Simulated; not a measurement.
# NaNb: a trial structure relaxed, part 4 of 4

Aim: relax a trial structure of NaNb and see where it ends.

DFT PBE, scalar-relativistic, plane waves, PAW. Earlier steps stand in the parts before.

## Step 7: Relaxing again on a mesh for the new cell

input.yaml reads:

```yaml
crystal:
  lattice:
    - [0.0, 2.8634585577, 2.8634585577]
    - [2.8634585577, 0.0, 2.8634585577]
    - [2.8634585577, 2.8634585577, 0.0]
  atoms:
    - { symbol: Na, position: [0.5, 0.5, 0.5] }
    - { symbol: Nb, position: [0.0, 0.0, 0.0], spin: 1.46 }
basis:
  ecutwfc: 420
kpoints:
  mp_grid: { grid: [16, 16, 16] }
hamiltonian:
  xc: pbe
scf:
  occupations: { method: gaussian, width: 0.1 }
output:
  forces: true
  stress: true
  eigenvalues: true
  populations: true
  write_density: true
  write_potential: true
  elf: true
  volumetric_format: npy
magnetization:
  spin_polarized: true
relax:
  adjacent_minimum: "off"
  f_tol: 0.01
  max_steps: 80
  cell: { stress_tol: 0.05 }
```

Command:

```console
dft run input.yaml --threads 1 --pin off --max-ram 2560MiB --backend cpu --events-out ev --progress --plain --runs-dir out
```

The program printed:

```text
Warning: RAYON_NUM_THREADS=1 ignored (pool sized by the plan → 1); use --threads N
Engine: dft, aarch64-unknown-linux-gnu
Pseudopotentials: kind: paw
Pseudopotential: Na, paw, valence charge 9, recommended cutoff 420 eV (normal), Na.paw
Pseudopotential: Nb, paw, valence charge 13, recommended cutoff 420 eV (normal), Nb.paw
Functional definition: PBE
  parameter kappa = 0.804
  parameter beta = 0.06672455060314922
  exchange = pbe_x(kappa = kappa, mu = beta*pi^2/3)
  correlation = pbe_c(beta = beta)
Crystal: 2 atoms, lattice volume = 46.957 Å³
Basis set: ecut = 420 eV, 941 PW (Γ), exchange–correlation on 60×60×60 points (8 copies of the dense FFT grid, shifted against one another)
Bands: 16, of which v1, the nominal top of the filled ones, is band 11 counted from 1 (10 counted from 0)
Symmetry: 48 space group operations
Space group: Fm-3m (ITA 225), of the structure as read, at distance tolerance 3.6e-5 Å
Magnetic group: BNS 225.116 (UNI 1618), of the structure as read, at distance tolerance 3.6e-5 Å
k-points: 145 of 4096
Non-local potential: Na, projectors of the file, l = 0: 3, l = 1: 2, l = 2: 1
Non-local potential: Nb, projectors of the file, l = 0: 3, l = 1: 2, l = 2: 2, l = 3: 1
PAW form: soft (Blöchl's): semilocal exchange-correlation on the pseudo side does not see the compensation charge
PAW one-centre angular grid: Na, 110 points (default); XC on 64 Gauss nodes
PAW one-centre angular grid: Nb, 590 points (default); XC on 64 Gauss nodes
Initial density: superposition of atomic densities (chi_scale 0.1, normalization cell)
Starting moments: Σ|m| = 1.46 μB on 1 of 2 sites
Initial wavefunctions: pseudopotential atomic-orbital guess
Functional: x = pbe(κ = 0.804, μ = 0.2195149727645171), c = pbe(β = 0.06672455060314922)
SCF iter   1: F=—  HF=-6034.364013 eV  |F-HF|=—  |Δ(HF+E_count)|=         —  Δρ=2.67e-2 (↑2.67e-2 ↓1.95e-2)  dr2=1.85e0  dr2_m=1.78e-2  M=1.349 μB ∫|m|=1.349 μB  β_m=0.30  ethr=3.10e-3  ⟨swp⟩=5.1  Hψ=21430  notcnv=0
Mixer restart at iter 1: flushing history
preconditioner: auto → Kerker (q_TF=auto, 2.404 Å⁻¹)  [metal: Δε(μ)=0.002 eV  Ē_g=3.882 eV  σ=0.100 eV  W_gap=0.01  n_scr=14 (ndim 8)  ℏωp=13.3 eV  f_vac=0.000  D(μ)=3.46/eV (n_scr^D=50)]
spin=Collinear: Kerker preconditioning applied to the charge; magnetization (m = ρ↑ − ρ↓) channel mixes plain (no charge-response kernel on spin).
SCF iter   2: F=—  HF=-6034.378363 eV  |F-HF|=—  |Δ(HF+E_count)|=   1.43e-2  Δρ=1.93e-2 (↑1.93e-2 ↓1.50e-2)  dr2=1.02e0  dr2_m=9.94e-3  M=1.325 μB ∫|m|=1.325 μB  β_m=0.65  ethr=3.10e-3  ⟨swp⟩=2.0  Hψ=8110  notcnv=0  defer=133
SCF iter   3: F=—  HF=-6034.202335 eV  |F-HF|=—  |Δ(HF+E_count)|=   1.76e-1  Δρ=4.69e-3 (↑4.69e-3 ↓3.31e-3)  dr2=1.75e-2  dr2_m=1.43e-3  M=1.290 μB ∫|m|=1.292 μB  β_m=0.82  ethr=3.10e-3  ⟨swp⟩=2.2  Hψ=8202  notcnv=0  defer=143
SCF iter   4: F=—  HF=-6034.250343 eV  |F-HF|=—  |Δ(HF+E_count)|=         —  Δρ=6.54e-3 (↑6.54e-3 ↓4.74e-3)  dr2=2.52e-3  dr2_m=1.31e-2  M=1.561 μB ∫|m|=1.562 μB  β_m=0.82  ethr=7.97e-5  ⟨swp⟩=2.1  Hψ=10505  notcnv=0  defer=120
Mixer restart at iter 4: flushing history
SCF iter   5: F=—  HF=-6034.256524 eV  |F-HF|=—  |Δ(HF+E_count)|=   6.18e-3  Δρ=5.09e-3 (↑5.09e-3 ↓3.40e-3)  dr2=2.03e-3  dr2_m=7.36e-3  M=1.715 μB ∫|m|=1.716 μB  β_m=0.39  ethr=1.15e-5  ⟨swp⟩=2.0  Hψ=7824  notcnv=0  defer=120
SCF iter   6: F=—  HF=-6034.260101 eV  |F-HF|=—  |Δ(HF+E_count)|=   3.58e-3  Δρ=2.19e-3 (↑2.19e-3 ↓1.25e-3)  dr2=6.03e-4  dr2_m=1.16e-3  M=1.862 μB ∫|m|=1.864 μB  β_m=0.85  ethr=9.24e-6  ⟨swp⟩=2.0  Hψ=8498  notcnv=0  defer=120
SCF iter   7: F=—  HF=-6034.260600 eV  |F-HF|=—  |Δ(HF+E_count)|=   4.99e-4  Δρ=4.80e-4 (↑4.80e-4 ↓3.72e-4)  dr2=1.43e-5  dr2_m=7.22e-5  M=1.907 μB ∫|m|=1.909 μB  β_m=0.93  ethr=2.74e-6  ⟨swp⟩=2.0  Hψ=7962  notcnv=0  defer=120
SCF iter   8: F=—  HF=-6034.260636 eV  |F-HF|=—  |Δ(HF+E_count)|=   3.54e-5  Δρ=1.95e-4 (↑1.95e-4 ↓1.51e-4)  dr2=2.93e-6  dr2_m=1.23e-5  M=1.927 μB ∫|m|=1.928 μB  β_m=0.96  ethr=6.52e-8  ⟨swp⟩=2.3  Hψ=8105  notcnv=0  defer=120
SCF iter   9: F=—  HF=-6034.260634 eV  |F-HF|=—  |Δ(HF+E_count)|=   2.00e-6  Δρ=4.14e-5 (↑4.14e-5 ↓2.26e-5)  dr2=3.55e-7  dr2_m=3.35e-7  M=1.921 μB ∫|m|=1.923 μB  β_m=0.98  ethr=1.33e-8  ⟨swp⟩=2.0  Hψ=7893  notcnv=0  defer=120
SCF iter  10: F=—  HF=-6034.260634 eV  |F-HF|=—  |Δ(HF+E_count)|=   1.20e-7  Δρ=8.80e-6 (↑8.80e-6 ↓7.20e-6)  dr2=5.46e-8  dr2_m=1.40e-8  M=1.922 μB ∫|m|=1.924 μB  β_m=0.86  ethr=1.61e-9  ⟨swp⟩=2.0  Hψ=7582  notcnv=0  defer=120
SCF iter  11: F=—  HF=-6034.260634 eV  |F-HF|=—  |Δ(HF+E_count)|=   2.21e-8  Δρ=6.09e-6 (↑6.09e-6 ↓3.08e-6)  dr2=1.19e-8  dr2_m=7.95e-9  M=1.923 μB ∫|m|=1.924 μB  β_m=0.93  ethr=2.48e-10  ⟨swp⟩=7.0  Hψ=25849  notcnv=0
SCF iter  12: F=-6034.260634 eV  HF=-6034.260634 eV  |F-HF|=2.55e-11  |Δ(HF+E_count)|=   1.16e-8  Δρ=1.11e-6 (↑1.11e-6 ↓1.07e-6)  dr2=5.08e-10  dr2_m=3.71e-10  M=1.922 μB ∫|m|=1.924 μB  ethr=5.42e-11  ⟨swp⟩=6.8  Hψ=21834  notcnv=0
SCF 1 converged in 12 iterations: F = -6034.260634 eV  dr2 = 5.08e-10
relax step   1: F+E_penalty+E_count = -6034.26063386 eV  Δ(F+E_penalty+E_count) = +0.000e0 eV  max|allowed force component| = 1.160e-28 eV/Å  Δτ_max = 0.0000 Å  P = +0.007 GPa  Ω = 46.957 Å³  (12 SCF iters, dr2 threshold 1.00e-7 eV, accepted)
Initial density: handed on by an earlier stage of this run
Starting moments: Σ|m| = 1.46 μB on 1 of 2 sites; this step starts from the density that it was given
Initial wavefunctions: pseudopotential atomic-orbital guess (no wavefunctions were taken with the density)
iter 1 solved again at ethr=2.73e-9 eV; its pass at ethr=3.10e-3 eV (dr2=6.01e-7 eV) is discarded
SCF iter   1: F=—  HF=-6034.260634 eV  |F-HF|=—  |Δ(HF+E_count)|=         —  Δρ=1.71e-6 (↑1.71e-6 ↓1.47e-6)  dr2=4.56e-10  dr2_m=9.32e-10  M=1.922 μB ∫|m|=1.924 μB  β_m=0.65  ethr=2.73e-9  ⟨swp⟩=3.5  Hψ=37925  notcnv=0
preconditioner: auto → none  [metal: Δε(μ)=0.020 eV  Ē_g=3.836 eV  σ=0.100 eV  W_gap=0.11  n_scr=0 (ndim 8)  ℏωp=13.3 eV  f_vac=0.000  D(μ)=2.50/eV (n_scr^D=26)]
SCF iter   2: F=—  HF=-6034.260634 eV  |F-HF|=—  |Δ(HF+E_count)|=  3.42e-10  Δρ=1.07e-6 (↑1.07e-6 ↓8.44e-7)  dr2=6.74e-11  dr2_m=3.51e-10  M=1.922 μB ∫|m|=1.924 μB  β_m=0.65  ethr=2.07e-12  ⟨swp⟩=2.0  Hψ=7589  notcnv=0
SCF iter   3: F=—  HF=-6034.260634 eV  |F-HF|=—  |Δ(HF+E_count)|=  6.37e-11  Δρ=3.49e-7 (↑3.49e-7 ↓2.55e-7)  dr2=9.92e-12  dr2_m=3.38e-11  M=1.922 μB ∫|m|=1.924 μB  β_m=0.68  ethr=1.00e-12  ⟨swp⟩=2.5  Hψ=7588  notcnv=0
SCF iter   4: F=-6034.260634 eV  HF=-6034.260634 eV  |F-HF|=1.82e-12  |Δ(HF+E_count)|=  2.00e-11  Δρ=8.12e-8 (↑8.12e-8 ↓5.72e-8)  dr2=2.34e-12  dr2_m=1.68e-12  M=1.922 μB ∫|m|=1.924 μB  ethr=1.00e-12  ⟨swp⟩=3.8  Hψ=17824  notcnv=0
SCF 2 converged in 4 iterations: F = -6034.260634 eV  dr2 = 2.34e-12
relax step   2: F+E_penalty+E_count = -6034.26063386 eV  Δ(F+E_penalty+E_count) = -7.303e-10 eV  max|allowed force component| = 9.124e-29 eV/Å  Δτ_max = 0.0000 Å  P = +0.007 GPa  Ω = 46.957 Å³  stress off target by 7.38e-3 GPa  SCF on the basis re-selected at this cell (its energy is not comparable with the rows above)  (4 SCF iters)
basis re-selected at this cell: Δ(F+E_penalty+E_count) = -7.303e-10 eV, ΔP = +0.000 GPa vs the last step (what re-selecting the basis moved, of the pressure what is left beyond the Pulay correction that the steps carried, after the strain that the cell walked since its last selection, with what the two solves' SCF thresholds leave and, on support functions, any second-order correction that the steps lacked; it is no measure of the basis error at this ecutwfc). This SCF's stress stands 7.38e-3 GPa from its target on what of the cell is left free (relax.cell.stress_tol is 5.00e-2 GPa) and its largest allowed force component is 9.12e-29 eV/Å (relax.f_tol is 1.00e-2 eV/Å): within both
SCF converged after 4 iterations
Magnetization: 1.9222 μB (11.9611 up, 10.0389 down)
Absolute magnetization: 1.9240 μB (∫|ρ↑−ρ↓|, with the PAW one-centre terms)
Spin contamination: 0.0081 ħ² per cell (⟨S²⟩ above its minimum at these occupations)
Per-site moments (μB) at R_I (Å): [(0.09739329836692787, 1.18117665505125), (1.3230964887952583, 1.18117665505125)]
Free energy (F): -6034.260634 eV
Harris-Foulkes:  -6034.260634 eV  (|F-HF|=1.82e-12)
Internal energy: -6034.248133 eV  (E = F + TS)
E sigma→0 (E₀):  -6034.254383 eV
Entropy (-TS):   -0.012501 eV (-6.251 meV/atom)
Fermi energy:    8.125594 eV
--- Per-component energies (eV) ---
  E_band       = -367.930593
  E_kinetic    = 510.039893
  E_local      = -2236.690225  (includes V_loc(G=0)·N_el)
  E_nonlocal   = 239.557878
  E_hartree    = 762.219100
  E_xc         = -210.516972
  E_vxc        = -257.677170  (∫ρ·V_xc dr)
  E_paw        = -3337.266836  (= ΣΔE_a)
  E_vpaw       = -147.599091  (= ΣTr[D̂ρ^β])
  E_aug_tail   = -0.000028  (compensation charges beyond the density's cutoff)
  E_ewald      = -1761.590942
  E_smearing   = -0.012501  (= −TS)
  E_closure    = 0.000000  (closes the sum)
  Σ components = -6034.260634   (vs F -6034.260634, Δ=0.00e0)
--- Forces (eV/Å), atoms counted from 1 ---
  atom   1  Na    -0.00000000     0.00000000     0.00000000
  atom   2  Nb     0.00000000    -0.00000000    -0.00000000
  max |Σ_I F_I| component: 1.54e-28 eV/Å
--- Stress (GPa, compression-positive) ---
        0.007377       0.000000       0.000000
        0.000000       0.007377      -0.000000
        0.000000       0.000000       0.007377
  P = ⅓ Tr σ = 0.0074 GPa (0.074 kbar)
--- Band table (eV; the first three rows and the last of 290) ---
  k-point 0 ↑: bands = ["-47.4435", "-43.2946", "-23.5366", "-23.5366", "-23.5366", "-15.2402", "-15.2402", "-15.2402", "3.4647", "7.7049", "7.7049", "7.7049", "7.8850", "7.8850", "16.6634", "17.5509"]
  k-point 1 ↑: bands = ["-47.4434", "-43.2946", "-23.5382", "-23.5368", "-23.5368", "-15.2412", "-15.2406", "-15.2406", "3.5294", "7.6759", "7.7274", "7.7274", "7.8843", "7.8843", "16.6879", "17.2372"]
  k-point 2 ↑: bands = ["-47.4430", "-43.2947", "-23.5428", "-23.5374", "-23.5374", "-15.2442", "-15.2420", "-15.2420", "3.7204", "7.5981", "7.7490", "7.7490", "7.9282", "7.9282", "16.1451", "17.0693"]
  k-point 144 ↓: bands = ["-46.5478", "-43.2547", "-22.5504", "-22.5504", "-22.5319", "-15.2123", "-15.2047", "-15.2047", "7.7519", "7.7519", "7.9063", "9.2375", "10.1795", "11.1831", "11.9503", "11.9503"]
--- Relaxed structure (1 steps of the walk, 1 accepted, 1 SCFs on fresh bases) ---
  F+E_penalty+E_count = -6034.26063386 eV   max|allowed force component| = 9.124e-29 eV/Å   (the final SCF, on the basis selected at the relaxed cell)
  cell:  # Å, volume = 46.9573 Å³
    - [0.0, 2.8634585577, 2.8634585577]
    - [2.8634585577, 0.0, 2.8634585577]
    - [2.8634585577, 2.8634585577, 0.0]
  atoms:
    - { symbol: Na, position: [0.5000000000000001, 0.5000000000000001, 0.5000000000000001] }
    - { symbol: Nb, position: [0.0, 0.0, 0.0] }
--- Löwdin populations: 2 sites ---
  site symbol       q [e]    m [muB]
     0     Na      8.7681    -0.0209
     1     Nb     13.1090     1.9266
  spilling = 0.005586 (of n_electrons = 22.000000)
```

Wall time 24 s (1 thread of Arm Neoverse V2, shared host); peak memory 0.47 GiB.

Step by step:

```
step  energy from step 1 (eV/cell)  largest force component (eV/Å)  pressure (GPa)  volume (Å³)
   1                        0.0000                          0.0000            0.01        46.96
   2                        0.0000                          0.0000            0.01        46.96
```

Step 1 is the start. Step 2 repeats the geometry before it on a plane-wave basis chosen anew for that cell, so its energy need not be comparable with the rows above.

Lengths and angles in the start's conventional setting:

|  | before | after | change |
| --- | --- | --- | --- |
| a (Å) | 5.727 | 5.727 | 0.0 % |
| b (Å) | 5.727 | 5.727 | 0.0 % |
| c (Å) | 5.727 | 5.727 | 0.0 % |
| volume (Å³/atom) | 23.48 | 23.48 | 0.0 % |
| shortest distance (Å) | 2.863 | 2.863 | 0.0 % |
| space group (0.01 Å) | Fm-3m | Fm-3m | same |

Forces and stress were held to the start's 48 operations: a distortion of lower symmetry was not tested.

Per atom:

```
atom  moment in the atom's sphere (μB)  Löwdin electrons
 Na1                              0.10              8.77
 Nb2                              1.32             13.11
```

The maps below are laid out on this run's own conventional cell (a, b, c = 5.727, 5.727, 5.727 Å).

Density in a lattice plane of the grid's cell (edges 5.73 and 5.73 Å, at 0.000 of the third edge), which holds Na and Nb.

Values in e/Å³, 12 rows by 12 columns:
```
 4.46  2.67  0.44  0.13  0.11  1.44  6.18  1.44  0.11  0.13  0.44  2.67
 0.79  0.44  0.16  0.10  0.09  0.11  0.17  0.11  0.08  0.10  0.17  0.44
 0.15  0.13  0.10  0.10  0.10  0.13  0.15  0.13  0.10  0.09  0.10  0.13
 0.17  0.11  0.09  0.10  0.16  0.44  0.79  0.44  0.17  0.10  0.08  0.11
 6.18  1.44  0.11  0.13  0.44  2.67  4.46  2.67  0.44  0.13  0.11  1.44
19.06  6.18  0.17  0.15  0.79  4.46  4.24  4.46  0.79  0.15  0.17  6.18
 6.18  1.44  0.11  0.13  0.44  2.67  4.46  2.67  0.44  0.13  0.11  1.44
 0.17  0.11  0.08  0.10  0.17  0.44  0.79  0.44  0.16  0.10  0.09  0.11
 0.15  0.13  0.10  0.09  0.10  0.13  0.15  0.13  0.10  0.10  0.10  0.13
 0.79  0.44  0.17  0.10  0.08  0.11  0.17  0.11  0.09  0.10  0.16  0.44
 4.46  2.67  0.44  0.13  0.11  1.44  6.18  1.44  0.11  0.13  0.44  2.67
 4.24  4.46  0.79  0.15  0.17  6.18 19.06  6.18  0.17  0.15  0.79  4.46
```
Columns run along the first of these edges and rows up along the second, over one cell in 12 and 12 even steps from the bottom left corner. Atoms in the plane (fractional): Na at (0.00, 0.50), Na at (0.50, 0.00), Nb at (0.00, 0.00), Nb at (0.50, 0.50).

ELF in the same plane.

Ten even steps from ' ' (0.04) to '@' (0.79):
```
++##@@%%++::::    --##**==**##--    ::::++%%@@##
@@@@%%++::::::..    ==######==    ..::::::++%%@@
%%##==::..::----..    ..::..    ..----::..::==##
----::::::--++++--..          ..--++++--::::::--
::::::::--++++++--::::::::::::::--++++++--::::::
      ..--++++--::::::------::::::--++++--..    
::..    ..----::..::==##%%##==::..::----..    ..
####==    ..::::::++%%@@@@@@%%++::::::..    ==##
==**##--    ::::++%%@@##++##@@%%++::::    --##**
..==##==    ::--**@@@@==  ==@@@@**--::    ==##==
==**##--    ::::++%%@@##++##@@%%++::::    --##**
####==    ..::::::++%%@@@@@@%%++::::::..    ==##
::..    ..----::..::==##%%##==::..::----..    ..
      ..--++++--::::::------::::::--++++--..    
::::::::--++++++--::::::::::::::--++++++--::::::
----::::::--++++--..          ..--++++--::::::--
%%##==::..::----..    ..::..    ..----::..::==##
@@@@%%++::::::..    ==######==    ..::::::++%%@@
++##@@%%++::::    --##**==**##--    ::::++%%@@##
  ==@@@@**--::    ==##==..==##==    ::--**@@@@==
```
Columns run along the first of these edges and rows up along the second, over one cell in 24 and 20 even steps from the bottom left corner. Atoms in the plane (fractional): Na at (0.00, 0.50), Na at (0.50, 0.00), Nb at (0.00, 0.00), Nb at (0.50, 0.50).

Both are smooth fields of the valence electrons: close to the nuclei they are not physical.

Spin density (up less down) in a lattice plane of the grid's cell (edges 5.73 and 5.73 Å, at 0.000 of the third edge), which holds Na and Nb.

Ten even steps from '0' (0.00 e/Å³) to '9' (0.47 e/Å³):
```
656642100000000000124665
974211000000000000011247
763100000000000000000136
321000000000000000000012
110000000001110000000001
000000000012321000000000
000000000136763100000000
000000011247974211000000
000000124665656642100000
100000126986668962100000
000000124665656642100000
000000011247974211000000
000000000136763100000000
000000000012321000000000
110000000001110000000001
321000000000000000000012
763100000000000000000136
974211000000000000011247
656642100000000000124665
668962100000100000126986
```
Columns run along the first of these edges and rows up along the second, over one cell in 24 and 20 even steps from the bottom left corner. Atoms in the plane (fractional): Na at (0.00, 0.50), Na at (0.50, 0.00), Nb at (0.00, 0.00), Nb at (0.50, 0.50).

Outside the cores ELF peaks at 0.59 between the atoms, 2.3 Å from Na.

## Step 8: What came out

This closing draws on all 4 parts. Changes of volume or cell count from the first structure of part 1.

| quantity | value |
| --- | --- |
| symmetry at the end (tolerance 0.05 Å) | space group Fm-3m (No. 225) |
| conventional cell | a = 5.727 Å, b = 5.727 Å, c = 5.727 Å, α = 90.00°, β = 90.00°, γ = 90.00° |
| volume | 23.48 Å³/atom |
| energy over the elements | +2.22 eV/atom |
| gap on the mesh | none (metal) |
| total moment | 1.92 μB/cell |

What this shows: The space group Fm-3m (No. 225) is kept, and the volume per atom grows by 22.4 % from the first guess. The formation energy is positive, so the separate elements lie lower. No finished test with a distortion of lower symmetry is shown, so the end may be a saddle point. Other magnetic orders were not searched.
